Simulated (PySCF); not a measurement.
# C7H12: runs on many settings, part 2 of 2

PySCF 2.14.0. Atoms count from 0. The steps go on from the part before.

## Step 4: Indirect couplings: wB97X/6-31G-J

Job settings and geometry (Å):

```
{"job": {"kind": "j", "xc": "wB97X", "basis": "6-31G-J", "scf": {"guess": "sap"}}, "charge": 0, "multiplicity": 1}
C     -0.161630     1.797699    -1.600965
C     -0.108723     0.658557    -0.909697
C      0.915828     0.471384     0.106089
C      1.114166    -0.612372     0.853269
C      2.191931    -0.734074     1.876167
C     -1.125001    -0.426425    -1.146761
C     -2.221421    -0.392540    -0.080854
H     -0.905449     1.967059    -2.361119
H      0.537320     2.600061    -1.433609
H      1.576768     1.319821     0.241141
H      0.484070    -1.484945     0.750079
H      1.759784    -0.916138     2.860810
H      2.796160     0.168947     1.920421
H      2.839309    -1.580203     1.643812
H     -0.639949    -1.404214    -1.144961
H     -1.580383    -0.281807    -2.128260
H     -1.799287    -0.534067     0.911026
H     -2.730028     0.568904    -0.099498
H     -2.953267    -1.176398    -0.264552
```

With the program's defaults for keys left out, this is: wB97X/6-31G-J indirect spin-spin coupling, non-relativistic, gas phase.

Standard output:

```text
final grid: 142920 points
cycle   1  E = -271.4372404380  dE = -7.885e-01  |g| = 2.935e+00  |ddm| = 1.257e+01
cycle   2  E = -271.3247550847  dE =  1.125e-01  |g| = 3.238e+00  |ddm| = 1.216e+01
cycle   3  E = -273.8008698252  dE = -2.476e+00  |g| = 4.053e-01  |ddm| = 3.647e+00
cycle   4  E = -273.8322340469  dE = -3.136e-02  |g| = 2.294e-01  |ddm| = 5.487e-01
cycle   5  E = -273.8448181074  dE = -1.258e-02  |g| = 2.414e-02  |ddm| = 2.264e-01
cycle   6  E = -273.8449864432  dE = -1.683e-04  |g| = 1.130e-02  |ddm| = 5.671e-02
cycle   7  E = -273.8450234878  dE = -3.704e-05  |g| = 2.292e-03  |ddm| = 1.797e-02
cycle   8  E = -273.8450252657  dE = -1.778e-06  |g| = 1.136e-03  |ddm| = 4.810e-03
cycle   9  E = -273.8450256595  dE = -3.937e-07  |g| = 1.649e-04  |ddm| = 2.089e-03
cycle  10  E = -273.8450256776  dE = -1.809e-08  |g| = 6.310e-05  |ddm| = 5.746e-04
cycle  11  E = -273.8450256792  dE = -1.666e-09  |g| = 1.760e-05  |ddm| = 1.465e-04
cycle  12  E = -273.8450256794  dE = -1.637e-10  |g| = 3.706e-06  |ddm| = 4.490e-05
converged SCF energy = -273.8450256794

Indirect spin-spin couplings (Hz)
  i      j    bonds     total        FC       PSO       DSO        SD
  0 C    1 C    1     70.577    80.098    -9.733     0.212         -
  0 C    2 C    2      3.459     3.407     0.067    -0.015         -
  0 C    3 C    3      7.102     6.437     0.747    -0.082         -
  0 C    4 C    4     -0.832    -0.846     0.066    -0.052         -
  0 C    5 C    2      3.624     3.881    -0.235    -0.022         -
  0 C    6 C    3      2.486     2.450     0.071    -0.035         -
  0 C    7 H    1    145.307   144.190     0.343     0.774         -
  0 C    8 H    1    144.276   143.173     0.331     0.771         -
  0 C    9 H    3      5.937     6.134    -0.267     0.070         -
  0 C   10 H    4     -1.967    -1.897     0.240    -0.310         -
  0 C   11 H    5      2.362     2.483     0.091    -0.212         -
  0 C   13 H    5      2.313     2.433     0.089    -0.209         -
  0 C   14 H    3      6.485     6.798     0.112    -0.425         -
  0 C   15 H    3      6.174     6.414    -0.319     0.079         -
  0 C   16 H    4     -0.372    -0.291     0.146    -0.227         -
  0 C   17 H    4     -0.178    -0.224    -0.027     0.073         -
  1 C    2 C    1     52.864    54.845    -2.261     0.280         -
  1 C    3 C    2     -0.344    -0.441     0.101    -0.003         -
  1 C    4 C    3      6.184     6.190     0.047    -0.053         -
  1 C    5 C    1     38.695    39.356    -0.926     0.265         -
  1 C    6 C    2     -3.032    -2.921    -0.149     0.038         -
  1 C    7 H    2     -1.947     0.211    -1.794    -0.364         -
  1 C    8 H    2     -2.305    -0.123    -1.809    -0.374         -
  1 C    9 H    2      1.756     2.338    -0.489    -0.093         -
  1 C   10 H    3      6.950     7.025    -0.167     0.092         -
  1 C   11 H    4     -3.643    -3.494     0.056    -0.204         -
  1 C   12 H    4     -0.385    -0.280     0.054    -0.158         -
  1 C   13 H    4     -3.516    -3.369     0.056    -0.203         -
  1 C   14 H    2     -6.329    -6.294    -0.070     0.034         -
  1 C   15 H    2     -4.227    -3.919    -0.312     0.004         -
  1 C   16 H    3      2.537     2.462    -0.071     0.147         -
  1 C   17 H    3      2.386     2.259    -0.016     0.144         -
  1 C   18 H    3      9.072     9.303     0.125    -0.356         -
  2 C    3 C    1     71.524    80.979    -9.675     0.220         -
  2 C    4 C    2      2.112     2.460    -0.317    -0.032         -
  2 C    5 C    2      3.082     3.179    -0.111     0.015         -
  2 C    6 C    3      1.340     1.329     0.010     0.001         -
  2 C    7 H    3     12.528    12.861     0.116    -0.450         -
  2 C    8 H    3      9.596     9.634    -0.136     0.098         -
  2 C    9 H    1    139.198   137.818     0.281     1.100         -
  2 C   10 H    2     -0.202     1.751    -1.616    -0.337         -
  2 C   11 H    3      7.474     7.788     0.014    -0.327         -
  2 C   12 H    3      6.747     7.060    -0.405     0.093         -
  2 C   13 H    3      7.454     7.768     0.020    -0.334         -
  2 C   14 H    3      2.841     2.943    -0.196     0.095         -
  2 C   15 H    3      5.752     6.002     0.131    -0.381         -
  2 C   17 H    4     -0.161    -0.125     0.056    -0.092         -
  2 C   18 H    4     -0.251    -0.077     0.098    -0.271         -
  3 C    4 C    1     39.624    40.351    -0.911     0.184         -
  3 C    5 C    3      2.890     2.949    -0.089     0.030         -
  3 C    6 C    4     -0.631    -0.638    -0.009     0.017         -
  3 C    8 H    4     -1.287    -1.297     0.257    -0.248         -
  3 C    9 H    2     -1.101     0.857    -1.617    -0.341         -
  3 C   10 H    1    139.547   138.306     0.201     1.040         -
  3 C   11 H    2     -8.975    -8.900     0.074    -0.149         -
  3 C   12 H    2     -4.948    -4.561    -0.205    -0.181         -
  3 C   13 H    2     -8.875    -8.794     0.071    -0.152         -
  3 C   16 H    5      0.494     0.324    -0.189     0.358         -
  3 C   18 H    5     -0.247    -0.130     0.013    -0.130         -
  4 C    5 C    4     -0.333    -0.318     0.024    -0.039         -
  4 C    6 C    5      0.350     0.359     0.018    -0.027         -
  4 C    7 H    5      0.828     0.955     0.112    -0.239         -
  4 C    8 H    5      0.674     0.719     0.075    -0.120         -
  4 C    9 H    3      8.170     8.246    -0.098     0.021         -
  4 C   10 H    2      3.713     3.899     0.078    -0.264         -
  4 C   11 H    1    115.956   113.920     1.335     0.701         -
  4 C   12 H    1    116.607   114.634     1.248     0.724         -
  4 C   13 H    1    115.752   113.719     1.335     0.699         -
  4 C   14 H    5      0.224     0.252     0.055    -0.083         -
  5 C    6 C    1     28.005    27.615     0.199     0.190         -
  5 C    7 H    3      7.059     7.113    -0.118     0.063         -
  5 C    8 H    3      9.798    10.149     0.109    -0.460         -
  5 C    9 H    3      4.648     4.900     0.158    -0.409         -
  5 C   11 H    5      0.478     0.551     0.060    -0.133         -
  5 C   13 H    5      0.466     0.540     0.054    -0.128         -
  5 C   14 H    1    116.591   114.455     1.099     1.037         -
  5 C   15 H    1    118.330   116.243     1.076     1.011         -
  5 C   16 H    2     -3.864    -3.943     0.187    -0.107         -
  5 C   17 H    2     -3.731    -3.787     0.176    -0.119         -
  5 C   18 H    2     -2.902    -2.959     0.203    -0.146         -
  6 C    7 H    4     -2.081    -2.049     0.039    -0.071         -
  6 C    8 H    4     -2.234    -2.076     0.125    -0.283         -
  6 C    9 H    4     -0.843    -0.705     0.126    -0.264         -
  6 C   10 H    5      1.316     1.176    -0.089     0.230         -
  6 C   11 H    6     -0.967    -0.934     0.005    -0.038         -
  6 C   13 H    6     -0.999    -0.923     0.067    -0.143         -
  6 C   14 H    2     -4.519    -4.609     0.240    -0.150         -
  6 C   15 H    2     -4.147    -4.189     0.199    -0.157         -
  6 C   16 H    1    117.024   115.064     1.169     0.791         -
  6 C   17 H    1    118.367   116.425     1.181     0.761         -
  6 C   18 H    1    114.003   111.992     1.287     0.725         -
  7 H    8 H    2     -2.296    -0.543     1.400    -3.153         -
  7 H    9 H    4     -1.854    -0.756     0.499    -1.597         -
  7 H   10 H    5      0.685     1.351     0.435    -1.100         -
  7 H   11 H    6     -2.587    -2.051     0.336    -0.873         -
  7 H   12 H    6     -0.552    -0.072     0.307    -0.787         -
  7 H   13 H    6     -2.486    -1.955     0.330    -0.860         -
  7 H   14 H    4     -2.170    -1.298     0.494    -1.366         -
  7 H   15 H    4      0.175    -0.702    -0.876     1.752         -
  7 H   16 H    5     -0.478     0.175     0.397    -1.049         -
  7 H   17 H    5      0.413     0.123    -0.317     0.606         -
  7 H   18 H    5     -0.611    -0.166     0.309    -0.754         -
  8 H   10 H    5      0.569     1.327     0.470    -1.228         -
  8 H   11 H    6     -2.397    -2.004     0.244    -0.637         -
  8 H   13 H    6     -2.310    -1.921     0.240    -0.629         -
  8 H   14 H    4     -1.292    -0.192     0.628    -1.729         -
  8 H   15 H    4     -1.232    -0.130     0.488    -1.589         -
  8 H   16 H    5     -0.433     0.178     0.349    -0.959         -
  8 H   17 H    5     -0.263     0.181     0.207    -0.650         -
  8 H   18 H    5     -0.746     0.074     0.545    -1.365         -
  9 H   10 H    3     13.606    16.028     0.584    -3.006         -
  9 H   11 H    4     -4.162    -3.447     0.341    -1.056         -
  9 H   12 H    4      0.498    -0.440    -0.850     1.789         -
  9 H   13 H    4     -4.080    -3.350     0.354    -1.084         -
  9 H   14 H    4     -1.648    -0.681     0.568    -1.535         -
  9 H   15 H    4     -0.402     0.567     0.692    -1.662         -
  9 H   16 H    5     -0.315     0.135     0.246    -0.697         -
  9 H   17 H    5     -0.409     0.058     0.316    -0.782         -
  9 H   18 H    5     -0.660     0.151     0.582    -1.393         -
 10 H   11 H    3      4.921     5.317     0.155    -0.550         -
 10 H   12 H    3     10.058    11.886     0.969    -2.798         -
 10 H   13 H    3      5.001     5.375     0.143    -0.517         -
 10 H   14 H    5      1.787     0.143    -1.314     2.959         -
 10 H   15 H    5     -0.273     0.239     0.399    -0.911         -
 10 H   16 H    6      1.229    -0.070    -1.015     2.313         -
 10 H   17 H    6     -0.412    -0.003     0.260    -0.669         -
 10 H   18 H    6      0.178     0.120    -0.061     0.119         -
 11 H   12 H    2    -13.889   -12.420     1.083    -2.552         -
 11 H   13 H    2    -20.577   -19.328     1.241    -2.491         -
 11 H   14 H    6     -0.956    -0.728     0.170    -0.399         -
 11 H   15 H    6     -0.868    -0.334     0.400    -0.933         -
 11 H   16 H    7      0.432     0.121    -0.271     0.582         -
 11 H   17 H    7     -0.211     0.048     0.150    -0.409         -
 11 H   18 H    7     -0.354    -0.112     0.158    -0.400         -
 12 H   13 H    2    -13.755   -12.274     1.083    -2.564         -
 12 H   14 H    6     -0.355     0.061     0.306    -0.723         -
 12 H   15 H    6     -0.441     0.106     0.415    -0.962         -
 12 H   16 H    7     -0.181     0.012     0.150    -0.344         -
 12 H   17 H    7     -0.345     0.005     0.254    -0.604         -
 12 H   18 H    7     -0.468    -0.004     0.351    -0.815         -
 13 H   14 H    6     -0.671    -0.641    -0.011    -0.019         -
 13 H   15 H    6     -0.813    -0.349     0.338    -0.803         -
 13 H   17 H    7     -0.414     0.045     0.349    -0.808         -
 13 H   18 H    7     -0.437    -0.104     0.255    -0.588         -
 14 H   15 H    2    -13.360   -12.365     0.828    -1.823         -
 14 H   16 H    3      3.621     3.832     0.103    -0.314         -
 14 H   17 H    3     12.611    14.247     1.057    -2.693         -
 14 H   18 H    3      3.620     3.866     0.071    -0.316         -
 15 H   16 H    3     12.935    14.592     1.029    -2.686         -
 15 H   17 H    3      4.254     4.488     0.089    -0.323         -
 15 H   18 H    3      3.188     3.487     0.073    -0.373         -
 16 H   17 H    2    -13.927   -12.586     0.890    -2.231         -
 16 H   18 H    2    -13.435   -12.050     1.013    -2.398         -
 17 H   18 H    2    -13.606   -12.172     1.033    -2.466         -
```

Run time: 32 s. Hardware: 1 thread of INTEL XEON PLATINUM 8581C at 2.10GHz, shared host; peak memory 0.82 GiB.

In short: J(C0,H7) 145.3 Hz, J(C0,H8) 144.3 Hz, J(C3,H10) 139.5 Hz (means over like pairs).

## Step 5: Shielding tensors: PBE0/6-31G* in benzene

Same as in step 4 but for these lines:

```diff
@@ -1,2 +1,2 @@
-{"job": {"kind": "j", "xc": "wB97X", "basis": "6-31G-J", "scf": {"guess": "sap"}}, "charge": 0, "multiplicity": 1}
+{"job": {"kind": "nmr", "xc": "PBE0", "basis": "6-31G*", "solvent": "benzene", "pop": true, "scf": {"guess": "vsap"}}, "charge": 0, "multiplicity": 1}
 C     -0.161630     1.797699    -1.600965
```

With the program's defaults for keys left out, this is: GIAO PBE0/6-31G* NMR shielding, non-relativistic, IEF-PCM benzene.

Standard output:

```text
final grid: 142920 points
cycle   1  E = -271.1378987755  dE =  6.962e-01  |g| = 2.868e+00  |ddm| = 9.560e+00
cycle   2  E = -268.6893286267  dE =  2.449e+00  |g| = 4.399e+00  |ddm| = 1.023e+01
cycle   3  E = -273.4501015764  dE = -4.761e+00  |g| = 7.308e-01  |ddm| = 4.447e+00
cycle   4  E = -273.5127263969  dE = -6.262e-02  |g| = 5.457e-01  |ddm| = 9.834e-01
cycle   5  E = -273.5888977147  dE = -7.617e-02  |g| = 5.859e-02  |ddm| = 4.554e-01
cycle   6  E = -273.5896200246  dE = -7.223e-04  |g| = 2.477e-02  |ddm| = 8.038e-02
cycle   7  E = -273.5897640089  dE = -1.440e-04  |g| = 7.879e-03  |ddm| = 2.629e-02
cycle   8  E = -273.5897795181  dE = -1.551e-05  |g| = 2.028e-03  |ddm| = 8.925e-03
cycle   9  E = -273.5897806185  dE = -1.100e-06  |g| = 3.758e-04  |ddm| = 2.347e-03
cycle  10  E = -273.5897806502  dE = -3.173e-08  |g| = 1.291e-04  |ddm| = 5.236e-04
cycle  11  E = -273.5897806546  dE = -4.398e-09  |g| = 2.203e-05  |ddm| = 1.549e-04
cycle  12  E = -273.5897806547  dE = -1.188e-10  |g| = 5.139e-06  |ddm| = 3.285e-05
converged SCF energy = -273.5897806547

GIAO shielding tensors (ppm)
atom      isotropic    diamagn.    paramagn.     s11        s22        s33       span
  0 C       84.383     260.917    -176.534     -0.076     98.310    154.917    154.993
  1 C       54.793     247.108    -192.316    -49.938     43.422    170.893    220.831
  2 C       69.619     255.262    -185.644    -20.691     88.937    140.609    161.300
  3 C       74.571     257.682    -183.112    -17.583     67.412    173.882    191.465
  4 C      175.684     249.027     -73.343    165.712    166.454    194.886     29.174
  5 C      167.927     248.676     -80.748    157.588    165.539    180.655     23.066
  6 C      179.308     248.563     -69.255    165.889    176.901    195.134     29.245
  7 H       27.383      31.853      -4.471     24.872     25.810     31.466      6.593
  8 H       27.550      32.215      -4.665     25.281     26.070     31.298      6.016
  9 H       26.239      32.483      -6.244     24.112     24.316     30.287      6.175
 10 H       26.379      34.822      -8.443     23.643     24.173     31.322      7.679
 11 H       30.446      29.070       1.376     26.753     28.735     35.852      9.099
 12 H       30.665      29.417       1.248     26.860     30.183     34.953      8.092
 13 H       30.498      28.629       1.869     26.754     28.572     36.169      9.416
 14 H       29.862      32.396      -2.534     26.870     29.002     33.715      6.845
 15 H       30.111      31.549      -1.439     26.083     29.154     35.095      9.012
 16 H       30.991      31.537      -0.546     25.883     31.657     35.433      9.550
 17 H       31.444      30.715       0.729     27.492     29.965     36.874      9.382
 18 H       31.214      30.210       1.005     27.400     28.327     37.916     10.516
```

Run time: 18 s. Hardware: 1 thread of INTEL XEON PLATINUM 8581C at 2.10GHz, shared host; peak memory 0.83 GiB.

In short: σ C1 54.8, C2 69.6, C3 74.6, C0 84.4, H9 26.24, H10 26.38 ppm.

## Step 6: Shielding tensors: mPW1PW91/MINI in benzene

Same as in step 5 but for these lines:

```diff
@@ -1,2 +1,2 @@
-{"job": {"kind": "nmr", "xc": "PBE0", "basis": "6-31G*", "solvent": "benzene", "pop": true, "scf": {"guess": "vsap"}}, "charge": 0, "multiplicity": 1}
+{"job": {"kind": "nmr", "xc": "mPW1PW91", "basis": "MINI", "solvent": "benzene", "pop": true, "scf": {"guess": "vsap"}}, "charge": 0, "multiplicity": 1}
 C     -0.161630     1.797699    -1.600965
```

Method: GIAO mPW1PW91/MINI NMR shielding, non-relativistic, IEF-PCM benzene.

Standard output:

```text
final grid: 142920 points
cycle   1  E = -271.0751618955  dE = -2.381e-01  |g| = 1.187e+00  |ddm| = 4.715e+00
cycle   2  E = -270.9923641817  dE =  8.280e-02  |g| = 1.282e+00  |ddm| = 4.164e+00
cycle   3  E = -271.5815481932  dE = -5.892e-01  |g| = 1.935e-01  |ddm| = 2.374e+00
cycle   4  E = -271.5935781541  dE = -1.203e-02  |g| = 3.552e-02  |ddm| = 3.514e-01
cycle   5  E = -271.5939718197  dE = -3.937e-04  |g| = 7.258e-03  |ddm| = 6.221e-02
cycle   6  E = -271.5939900715  dE = -1.825e-05  |g| = 1.460e-03  |ddm| = 1.464e-02
cycle   7  E = -271.5939906791  dE = -6.076e-07  |g| = 4.792e-04  |ddm| = 2.734e-03
cycle   8  E = -271.5939907562  dE = -7.707e-08  |g| = 1.003e-04  |ddm| = 8.616e-04
cycle   9  E = -271.5939907596  dE = -3.419e-09  |g| = 1.995e-05  |ddm| = 1.887e-04
cycle  10  E = -271.5939907597  dE = -1.370e-10  |g| = 2.263e-06  |ddm| = 3.355e-05
converged SCF energy = -271.5939907597

GIAO shielding tensors (ppm)
atom      isotropic    diamagn.    paramagn.     s11        s22        s33       span
  0 C      111.628     247.983    -136.355     45.359    107.114    182.411    137.052
  1 C      108.551     236.079    -127.528     20.210     98.321    207.122    186.912
  2 C      110.276     241.161    -130.885     38.854    111.974    180.000    141.146
  3 C      115.544     242.271    -126.727     41.296    100.806    204.529    163.232
  4 C      195.718     238.608     -42.890    182.926    194.929    209.299     26.373
  5 C      194.851     232.775     -37.924    186.212    192.309    206.031     19.819
  6 C      203.261     237.968     -34.707    195.061    201.433    213.289     18.228
  7 H       24.746      29.515      -4.769     21.756     22.489     29.994      8.238
  8 H       24.782      28.442      -3.661     22.039     22.464     29.842      7.803
  9 H       24.322      28.914      -4.593     20.233     24.235     28.497      8.263
 10 H       24.867      25.829      -0.962     20.661     24.051     29.889      9.228
 11 H       28.627      25.413       3.214     23.472     26.130     36.279     12.807
 12 H       28.678      26.638       2.040     23.143     27.963     34.928     11.784
 13 H       28.636      26.637       2.000     23.442     25.843     36.624     13.183
 14 H       28.369      24.899       3.470     23.727     26.967     34.413     10.686
 15 H       28.339      30.538      -2.199     22.433     26.835     35.749     13.316
 16 H       29.818      22.812       7.006     23.057     30.677     35.719     12.662
 17 H       29.872      26.552       3.320     24.237     27.802     37.577     13.340
 18 H       29.415      28.697       0.718     23.831     25.552     38.864     15.033
```

It took 7.2 s on 1 thread of INTEL XEON PLATINUM 8581C at 2.10GHz, shared host; peak memory 0.71 GiB.

In short: σ C1 108.6, C2 110.3, C0 111.6, C3 115.5, H9 24.32, H7 24.75 ppm.

## Step 7: Run by run: spin-spin couplings

Couplings (Hz), each a mean over the pairs like the one named, with basis size and wall time:

```csv
run,C0–H7,C0–H8,C3–H10,C2–H9,C5–H14,C4–H11,C6–H16,functions,time
LDA/cc-pVDZ,136.6,136.4,127.6,126.0,124.1,115.8,114.5,158,32 s
wB97X/6-31G-J,145.3,144.3,139.5,139.2,117.5,116.1,116.5,132,32 s
```

## Step 8: Comparing the runs: NMR shifts

Isotropic shieldings (ppm) of some atoms, chosen among heavy atoms and hydrogens apart, with basis size and wall time:

```csv
run,C1,C2,C3,C0,C5,H7,H8,functions,time
PBE0/pcSseg-1,29.9,47.7,53.7,66.0,156.0,26.53,26.62,179,67 s
PBE0/6-31G* in benzene,54.8,69.6,74.6,84.4,167.9,27.38,27.55,122,18 s
mPW1PW91/MINI in benzene,108.6,110.3,115.5,111.6,194.9,24.75,24.78,47,7.2 s
```

## Step 9: Summary of results

This closing draws on all 2 parts.

```
                                                              quantity                                             value
                           largest coupling of the table (LDA/cc-pVDZ)                           1J(C,H) C0–H7, 136.6 Hz
                                13C shifts against TMS (PBE0/pcSseg-1)  157.0, 139.2, 133.2, 120.9, 30.9, 22.9, 18.6 ppm
1H shifts against TMS (PBE0/pcSseg-1, means over atoms taken as alike)      6.30, 5.95, 5.19, 5.09, 2.30, 2.00, 1.13 ppm
                               range of J(C0,H7), mean over like pairs                                 136.6 to 145.3 Hz
                    range of the shielding of C1 (minimal bases aside)                                  29.9 to 54.8 ppm
                                         property runs in this session   5, of which 0 failed and 1 gave unsound results
```

Single values in the summary come from the first sound run of each kind (LDA/cc-pVDZ; PBE0/pcSseg-1), which need not be the best level. In the run at LDA/cc-pVDZ, the largest coupling of the table is C0–H7, 136.6 Hz, of which the Fermi-contact term gives 135.7 Hz. Couplings across rotatable bonds belong to this one conformer; where others are populated, the observed values are averages. At PBE0/pcSseg-1: The widest tensor belongs to C1: span 249 ppm, with a paramagnetic part of -230 ppm. The coupling C0–H7, as a mean over pairs of its kind, runs from 136.6 Hz (LDA/cc-pVDZ) to 145.3 Hz (wB97X/6-31G-J). Leaving out the minimal-basis runs, which are unusable for shieldings: In ppm, C1 moves most: its shielding spreads over 24.9 ppm, from 29.9 (PBE0/pcSseg-1) to 54.8 (PBE0/6-31G* in benzene). Couplings from bases without tight functions are rough.

Hardware for the timed runs behind this: one thread of Intel Xeon Platinum 8581C. The machines were shared with other jobs.
